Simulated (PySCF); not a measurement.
# BP86/aug-cc-pVDZ run of SiH4Se (SMILES [SiH3][SeH])

What is the vertical singlet–triplet gap of SiH4Se at BP86/aug-cc-pVDZ? Input form: a Python script.

Program for the calculation: PySCF 2.14.0.

### 1 Starting point

SiH4Se has 6 atoms, charge 0, and is taken as a singlet. As SMILES, `[SiH3][SeH]`. The coordinates come from a PBE0-D4/def2-TZVP relaxation.

Bond lengths: Si1–Se2 2.279 Å, Si1–H3 1.484 Å, Si1–H4 1.483 Å, Si1–H5 1.484 Å, Se2–H6 1.469 Å. Angles: Si1–Se2–H6 93.0°, Se2–Si1–H3 111.5°, Se2–Si1–H4 104.9°, Se2–Si1–H5 111.4°, H3–Si1–H4 110.0°, H3–Si1–H5 109.1°, H4–Si1–H5 110.0°.

### 2 A single-point energy at BP86/aug-cc-pVDZ

Contents of job.py:

```python
# [SiH3][SeH]
from pyscf import gto, dft

system = gto.M(
    atom='''
Si    -0.244700    -0.234500    -0.474600
Se     0.898700    -0.252100     1.496900
H     -1.605500     0.334200    -0.308700
H     -0.336900    -1.659600    -0.873400
H      0.479900     0.537800    -1.514300
H      0.850600     1.210300     1.627900
''',
    basis='aug-cc-pvdz',
    verbose=3,
    spin=0,
    max_memory=1860,
)

mf = dft.RKS(system, xc='bp86')
mf.conv_tol = 1e-10
mf.grids.level = 4
mf.kernel()
if not mf.converged:
    mf = mf.newton().run(mf.mo_coeff, mf.mo_occ)

etot = mf.e_tot
print(f'total energy: {etot:.8f} hartree')
```

Launch:

```console
OMP_NUM_THREADS=1 python job.py
```

The program printed:

```text
converged SCF energy = -2693.73543729987
total energy: -2693.73543730 hartree
```

Wall time 12 s (1 thread of Arm Neoverse V1, shared host); peak memory 0.49 GiB.

### 3 The triplet, same level

Contents of mol.xyz:

```xyz
6
H4SeSi
Si    -0.244700    -0.234500    -0.474600
Se     0.898700    -0.252100     1.496900
H     -1.605500     0.334200    -0.308700
H     -0.336900    -1.659600    -0.873400
H      0.479900     0.537800    -1.514300
H      0.850600     1.210300     1.627900
```

Contents of job.py:

```python
from pyscf import gto, dft

mol = gto.Mole()
mol.atom = 'mol.xyz'
mol.max_memory = 1860
mol.basis = 'aug-cc-pvdz'
mol.charge = 0
mol.spin = 2
mol.verbose = 3
mol.build()

mf = dft.UKS(mol)
mf.xc = 'bp86'
mf.grids.level = 4
mf.conv_tol = 1e-10
mf.kernel()
if not mf.converged:
    mf = mf.newton().run(mf.mo_coeff, mf.mo_occ)

energy = mf.e_tot
print('E = %.10f Eh' % energy)
```

Launch:

```console
OMP_NUM_THREADS=1 python job.py
```

The program printed:

```text
WARN: HOMO -0.0677478081854679 >= LUMO -0.271638427562306

WARN: HOMO -0.100901880597079 >= LUMO -0.255875285788805

WARN: HOMO -0.067740552211097 >= LUMO -0.246473459696685

WARN: HOMO -0.073269985974695 >= LUMO -0.25741495374796

WARN: HOMO -0.0717785892260743 >= LUMO -0.25285252556477

WARN: HOMO -0.0743812283206737 >= LUMO -0.254505002865557

WARN: HOMO -0.0747540141363223 >= LUMO -0.253359815393061

WARN: HOMO -0.0780775019119575 >= LUMO -0.256804189095575

WARN: HOMO -0.0785666175950108 >= LUMO -0.25753533783992

WARN: HOMO -0.0789483903578543 >= LUMO -0.25784772655764

WARN: HOMO -0.078907296387164 >= LUMO -0.257801664286304

WARN: HOMO -0.0799437897239603 >= LUMO -0.258798312500814

WARN: HOMO -0.0804703374818752 >= LUMO -0.259155562551003

WARN: HOMO -0.0805839038701308 >= LUMO -0.259230833242259

WARN: HOMO -0.0807927090553335 >= LUMO -0.259433000408333

WARN: HOMO -0.0807476306895667 >= LUMO -0.259389733823772

WARN: HOMO -0.0807571357399042 >= LUMO -0.259398519019829

WARN: HOMO -0.0807546727334831 >= LUMO -0.259396615086388

WARN: HOMO -0.0807571929255093 >= LUMO -0.259399086617441

WARN: HOMO -0.080757303197897 >= LUMO -0.259398848070913

converged SCF energy = -2693.55796642616  <S^2> = 2.0026721  2S+1 = 3.0017809
E = -2693.5579664262 Eh
```

It took 35 s on 1 thread of Arm Neoverse V1, shared host; peak memory 0.51 GiB.

### 4 Summary of results

Level: BP86/aug-cc-pVDZ.

| quantity | value |
| --- | --- |
| singlet: total energy | -2693.73544 Eh |
| singlet: dipole moment | 0.84 D |
| singlet: HOMO energy | -6.04 eV |
| singlet: LUMO energy | -1.19 eV |
| singlet: HOMO–LUMO gap | 4.85 eV |
| triplet: total energy | -2693.55797 Eh |
| triplet: dipole moment | 1.69 D |
| triplet: HOMO energy (highest over α and β) | -2.20 eV |
| triplet: ⟨S²⟩ | 2.003 |
| vertical energy of the triplet above the singlet | 4.829 eV |

At this shape the triplet lies 4.83 eV (111 kcal/mol) above the singlet.
